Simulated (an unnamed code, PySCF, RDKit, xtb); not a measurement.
# C4H8OS3: which of the isomers drawn lies lowest?, part 3 of 3

Which of a sample of isomers of C4H8OS3 is the most stable in the gas at 298.15 K, and what are its properties? The sample is small against all isomers, and the most stable one of this formula need not be in it.

xtb, the unnamed code and PySCF; isolated molecules. The steps go on from the part before.

## Step 14: Electronic excitations (TD-PBE0/def2-SVPD)

An in-house driver calls PySCF's response routines at TD-PBE0/def2-SVPD; it has no typed input.

The log of the run:

```text
coarse grid: 15264 points
cycle   1  E = -1425.6270426468  dE =  8.987e-01  |g| = 5.086e-01  |ddm| = 5.653e+00
cycle   2  E = -1425.5669683592  dE =  6.007e-02  |g| = 7.739e-01  |ddm| = 1.628e+00
cycle   3  E = -1425.6804480272  dE = -1.135e-01  |g| = 7.683e-02  |ddm| = 9.407e-01
cycle   4  E = -1425.6816202853  dE = -1.172e-03  |g| = 3.523e-02  |ddm| = 2.165e-01
cycle   5  E = -1425.6819664332  dE = -3.461e-04  |g| = 1.157e-02  |ddm| = 8.698e-02
cycle   6  E = -1425.6820028920  dE = -3.646e-05  |g| = 2.732e-03  |ddm| = 2.196e-02
cycle   7  E = -1425.6820046079  dE = -1.716e-06  |g| = 1.001e-03  |ddm| = 6.580e-03
final grid: 134256 points
cycle   8  E = -1425.8280990018  dE = -3.024e-05  |g| = 1.222e-02  |ddm| = 1.279e-01
cycle   9  E = -1425.8280621761  dE =  3.683e-05  |g| = 1.757e-02  |ddm| = 3.758e-02
cycle  10  E = -1425.8281330393  dE = -7.086e-05  |g| = 1.240e-03  |ddm| = 2.302e-02
cycle  11  E = -1425.8281334122  dE = -3.728e-07  |g| = 3.313e-04  |ddm| = 2.776e-03
cycle  12  E = -1425.8281334414  dE = -2.921e-08  |g| = 8.694e-05  |ddm| = 7.205e-04
cycle  13  E = -1425.8281334433  dE = -1.947e-09  |g| = 3.382e-05  |ddm| = 2.301e-04
cycle  14  E = -1425.8281334437  dE = -3.261e-10  |g| = 7.453e-06  |ddm| = 7.977e-05
converged SCF energy = -1425.8281334437

Static polarisability (au): isotropic 115.055, principal 90.727 107.008 147.431

Singlet excitations
state   eV       nm        f      main configurations
  1   3.9472    314.1   0.00474   H->L 0.98
  2   4.8830    253.9   0.01880   H-1->L 0.94
  3   5.0166    247.1   0.00404   H-2->L 0.86, H->L+1 0.09
  4   5.3143    233.3   0.00028   H->L+1 0.87, H-2->L 0.10
  5   5.8038    213.6   0.00832   H-1->L+2 0.48, H->L+2 0.19, H->L+3 0.13
  6   5.8699    211.2   0.00885   H->L+3 0.50, H-1->L+2 0.17, H->L+4 0.16
  7   6.0246    205.8   0.00178   H->L+2 0.72, H-1->L+2 0.10
  8   6.0869    203.7   0.00943   H-3->L 0.52, H->L+4 0.30, H->L+3 0.09

Triplet excitations (Tamm-Dancoff, eV): 3.2799 4.4242 4.6437
```

The roots found:

```csv
excited state,energy (eV),strength
1,3.947,0.0047
2,4.883,0.0188
3,5.017,0.0040
4,5.314,0.0003
5,5.804,0.0083
6,5.870,0.0089
7,6.025,0.0018
8,6.087,0.0094
```

## Step 15: NMR shieldings (GIAO PBE0/pcSseg-1)

An in-house driver calls PySCF's response routines at GIAO PBE0/pcSseg-1; it has no typed input.

The log of the run:

```text
coarse grid: 15264 points
cycle   1  E = -1426.1325898973  dE =  9.684e-01  |g| = 5.448e-01  |ddm| = 3.829e+00
cycle   2  E = -1426.0717438448  dE =  6.085e-02  |g| = 8.059e-01  |ddm| = 9.486e-01
cycle   3  E = -1426.1898271275  dE = -1.181e-01  |g| = 8.116e-02  |ddm| = 6.029e-01
cycle   4  E = -1426.1911006674  dE = -1.274e-03  |g| = 3.484e-02  |ddm| = 1.351e-01
cycle   5  E = -1426.1914051239  dE = -3.045e-04  |g| = 1.073e-02  |ddm| = 5.548e-02
cycle   6  E = -1426.1914330128  dE = -2.789e-05  |g| = 3.006e-03  |ddm| = 1.408e-02
cycle   7  E = -1426.1914349255  dE = -1.913e-06  |g| = 1.061e-03  |ddm| = 3.978e-03
final grid: 134256 points
cycle   8  E = -1426.2572080356  dE = -2.257e-05  |g| = 1.300e-02  |ddm| = 3.198e-02
cycle   9  E = -1426.2571684932  dE =  3.954e-05  |g| = 1.876e-02  |ddm| = 2.359e-02
cycle  10  E = -1426.2572436934  dE = -7.520e-05  |g| = 1.176e-03  |ddm| = 1.452e-02
cycle  11  E = -1426.2572439899  dE = -2.965e-07  |g| = 2.827e-04  |ddm| = 1.289e-03
cycle  12  E = -1426.2572440098  dE = -1.997e-08  |g| = 7.652e-05  |ddm| = 3.782e-04
cycle  13  E = -1426.2572440112  dE = -1.401e-09  |g| = 3.094e-05  |ddm| = 1.148e-04
cycle  14  E = -1426.2572440115  dE = -2.360e-10  |g| = 5.488e-06  |ddm| = 3.798e-05
converged SCF energy = -1426.2572440115

GIAO shielding tensors (ppm)
atom      isotropic    diamagn.    paramagn.     s11        s22        s33       span
  0 C      165.148     250.820     -85.672    147.094    161.384    186.966     39.872
  1 C       83.550     245.073    -161.523     52.872     94.952    102.827     49.954
  2 C      127.809     241.680    -113.871    101.173    116.485    165.769     64.596
  3 C      146.717     247.502    -100.785    119.637    154.178    166.336     46.699
  4 O      273.346     396.796    -123.450    246.210    277.357    296.470     50.261
  5 S      500.701    1055.820    -555.119    315.290    430.942    755.871    440.581
  6 S      459.951    1053.175    -593.224    293.309    351.434    735.111    441.801
  7 S      454.117    1053.584    -599.467    255.392    414.419    692.540    437.148
  8 H       29.118      29.237      -0.119     23.924     26.678     36.752     12.828
  9 H       29.512      29.350       0.162     24.322     26.138     38.077     13.755
 10 H       28.870      31.511      -2.641     22.747     28.543     35.318     12.571
 11 H       25.274      29.148      -3.873     22.219     24.523     29.081      6.862
 12 H       27.898      29.846      -1.948     22.694     26.833     34.168     11.474
 13 H       27.172      28.703      -1.531     23.287     27.843     30.386      7.099
 14 H       28.318      25.983       2.335     23.046     26.554     35.352     12.306
 15 H       28.584      27.090       1.493     23.536     25.863     36.352     12.816
```

Isotropic shieldings, averaged over atoms that the bond graph makes equivalent (absolute, not shifts):

```csv
atoms,shielding (ppm)
C1,165.1
C2,83.6
C3,127.8
C4,146.7
O5,273.3
S6,500.7
S7,460.0
S8,454.1
"H9, H10, H11",29.17
H12,25.27
"H13, H14",27.54
"H15, H16",28.45
```

## Step 16: The cation at the same geometry (PBE0/def2-SVPD)

Contents of input.yaml:

```yaml
basis:
  gaussian:
    orbitals: def2-SVPD
crystal:
  periodic: [false, false, false]
  atoms:
    - {symbol: C, position_ang: [1.555857, -0.878363, 0.066890]}
    - {symbol: C, position_ang: [0.374668, 0.653108, -1.882583]}
    - {symbol: C, position_ang: [-1.777979, 1.311902, -1.144014]}
    - {symbol: C, position_ang: [-2.357517, 2.234092, -2.224785]}
    - {symbol: O, position_ang: [-0.367005, 1.467452, -1.036980]}
    - {symbol: S, position_ang: [0.463273, -1.105774, -1.366195]}
    - {symbol: S, position_ang: [-1.189042, 2.440277, -3.630682]}
    - {symbol: S, position_ang: [-0.331214, 0.549847, -3.608665]}
    - {symbol: H, position_ang: [2.573655, -0.595357, -0.242383]}
    - {symbol: H, position_ang: [1.597020, -1.840420, 0.596519]}
    - {symbol: H, position_ang: [1.137649, -0.115054, 0.739015]}
    - {symbol: H, position_ang: [1.390512, 1.080125, -1.905438]}
    - {symbol: H, position_ang: [-2.203107, 1.568527, -0.161567]}
    - {symbol: H, position_ang: [-2.020362, 0.256429, -1.355991]}
    - {symbol: H, position_ang: [-3.333641, 1.856087, -2.571966]}
    - {symbol: H, position_ang: [-2.492124, 3.259329, -1.842259]}
total_charge: 1
hamiltonian:
  xc: {name: PBE0}
magnetization:
  spin_polarized: true
  initial_magnetization: 1
```

Command:

```sh
$ dft run input.yaml --threads 4 --pin off --max-ram 7830MiB --events-out events.jsonl --progress --plain --runs-dir runs
```

The log of the run, shortened:

```text
Warning: RAYON_NUM_THREADS=4 ignored (pool sized by the plan → 4); use --threads N
[... 2 set-up lines as earlier in the session ...]
[...]
2198 factors; their error is unknown
[...]
mean field -38790.45423453 eV, -1425.5229000047 hartree, gradient 2.1e-5 eV, S^2 0.754763; 5 other end points of the search recorded, 0 dependent functions left out
reference -38790.45428940 eV, -1425.5229020213 hartree; 44, 43 occupied and 204, 205 virtual orbitals, 2198 factors
Total energy: -38790.45428940 eV, -1425.5229020213 hartree
```

It took 40 s on 4 threads of Arm Neoverse V1, shared host; peak memory 1.6 GiB.

Difference from the parent: 8.30 eV.

## Step 17: The anion at the same geometry (PBE0/def2-SVPD)

input.yaml: that of step 16 with these lines changed.

```diff
@@ -1,4 +1 @@
-basis:
-  gaussian:
-    orbitals: def2-SVPD
 crystal:
@@ -22,5 +19,8 @@
     - {symbol: H, position_ang: [-2.492124, 3.259329, -1.842259]}
-total_charge: 1
-hamiltonian:
-  xc: {name: PBE0}
+basis:
+  gaussian:
+    orbitals: def2-SVPD
+total_charge: -1
+scf:
+  lower_state_search: off
 magnetization:
@@ -28 +28,3 @@
   initial_magnetization: 1
+hamiltonian:
+  xc: {name: PBE0}
```

Command:

```sh
$ dft run input.yaml --threads 4 --pin off --max-ram 7830MiB --events-out events.jsonl --progress --plain --runs-dir runs
```

The log of the run, shortened:

```text
Warning: RAYON_NUM_THREADS=4 ignored (pool sized by the plan → 4); use --threads N
[... 2 set-up lines as earlier in the session ...]
[...]
2198 factors; their error is unknown
[...]
mean field -38798.25265154 eV, -1425.8094865440 hartree, gradient 6.1e-6 eV, S^2 0.752982; 0 other end points of the search recorded, 0 dependent functions left out
reference -38798.25270126 eV, -1425.8094883712 hartree; 45, 44 occupied and 203, 204 virtual orbitals, 2198 factors
Total energy: -38798.25270126 eV, -1425.8094883712 hartree
Checks for a lower state left out: stability, starts, cluster_reference, orbital_swaps, neighbouring_geometries, increment
```

It took 13 s on 4 threads of Arm Neoverse V1, shared host; peak memory 1.3 GiB.

Parent less the species with the added electron: -0.50 eV. The extra electron isn't bound at this geometry, so the number measures the basis, not the molecule.

## Step 18: The triplet at the same geometry (PBE0/def2-SVPD)

Contents of input.yaml:

```yaml
crystal:
  periodic: [false, false, false]
  atoms:
    - symbol: C
      position_ang: [1.555857, -0.878363, 0.066890]
    - symbol: C
      position_ang: [0.374668, 0.653108, -1.882583]
    - symbol: C
      position_ang: [-1.777979, 1.311902, -1.144014]
    - symbol: C
      position_ang: [-2.357517, 2.234092, -2.224785]
    - symbol: O
      position_ang: [-0.367005, 1.467452, -1.036980]
    - symbol: S
      position_ang: [0.463273, -1.105774, -1.366195]
    - symbol: S
      position_ang: [-1.189042, 2.440277, -3.630682]
    - symbol: S
      position_ang: [-0.331214, 0.549847, -3.608665]
    - symbol: H
      position_ang: [2.573655, -0.595357, -0.242383]
    - symbol: H
      position_ang: [1.597020, -1.840420, 0.596519]
    - symbol: H
      position_ang: [1.137649, -0.115054, 0.739015]
    - symbol: H
      position_ang: [1.390512, 1.080125, -1.905438]
    - symbol: H
      position_ang: [-2.203107, 1.568527, -0.161567]
    - symbol: H
      position_ang: [-2.020362, 0.256429, -1.355991]
    - symbol: H
      position_ang: [-3.333641, 1.856087, -2.571966]
    - symbol: H
      position_ang: [-2.492124, 3.259329, -1.842259]
basis:
  gaussian:
    orbitals: def2-SVPD
hamiltonian:
  xc: pbe0
magnetization:
  spin_polarized: true
  initial_magnetization: 2
```

Command:

```sh
$ dft run input.yaml --threads 4 --pin off --max-ram 7830MiB --events-out events.jsonl --progress --plain --runs-dir runs
```

The log of the run, shortened:

```text
Warning: RAYON_NUM_THREADS=4 ignored (pool sized by the plan → 4); use --threads N
[... 2 set-up lines as earlier in the session ...]
[...]
2198 factors; their error is unknown
[...]
mean field -38795.44234155 eV, -1425.7062095568 hartree, gradient 2.3e-5 eV, S^2 2.009830; 2 other end points of the search recorded, 0 dependent functions left out
reference -38795.44239329 eV, -1425.7062114581 hartree; 45, 43 occupied and 203, 205 virtual orbitals, 2198 factors
Total energy: -38795.44239329 eV, -1425.7062114581 hartree
```

It took 21 s on 4 threads of Arm Neoverse V1, shared host; peak memory 1.5 GiB.

It lies 3.32 eV above the singlet.

## Step 19: Summary of results

The summary covers parts 1 to 3.

| quantity | value |
| --- | --- |
| lowest structure found | CS[C@@H]1OCCSS1, singlet |
| next finalist | C[S@](=O)C1SCCS1, singlet, 7.7 kcal/mol higher in G |
| share at equilibrium, among the finalists | 100.0 % |
| funnel | 15 starts, 15 minima at GFN2-xTB, 10 screening runs, 3 relaxed, 3 ranked |
| dipole moment (PBE0/def2-SVPD) | 2.75 D |
| HOMO energy (PBE0/def2-SVPD) | -6.49 eV |
| LUMO energy (PBE0/def2-SVPD) | -1.00 eV |
| HOMO–LUMO gap (PBE0/def2-SVPD) | 5.49 eV |
| lowest excitation (TD-PBE0/def2-SVPD) | 3.95 eV (f = 0.005) |
| strongest of the states computed, same level | 4.88 eV (f = 0.019) |
| lowest triplet excitation, same level, Tamm-Dancoff | 3.28 eV |
| vertical ionisation energy | 8.30 eV |
| vertical electron affinity | -0.50 eV (unbound: the value depends on the basis) |
| vertical triplet less singlet | +3.32 eV |

**Reading.** The lowest structure found is `CS[C@@H]1OCCSS1`. Among the finalists first place is clear (7.7 kcal/mol); structures outside the list aren't covered. GFN2-xTB, HF/STO-3G, r2SCAN-D4/def2-SVP, r2SCAN-D4/def2-SVP, relaxed, HF/def2-SVP and MP2/def2-SVP already put its bonding pattern lowest among the structures in one piece. 7 minima inside the window were never screened. The search is not exhaustive (a finite list of starts, one conformer a finalist), so a lower isomer can't be ruled out. Only 4 drawn patterns were tried, so whole families of isomers are missing, and the result ranks this sample alone. The lowest isomer need not be the one that is made and kept in a bottle, which depends on barriers.
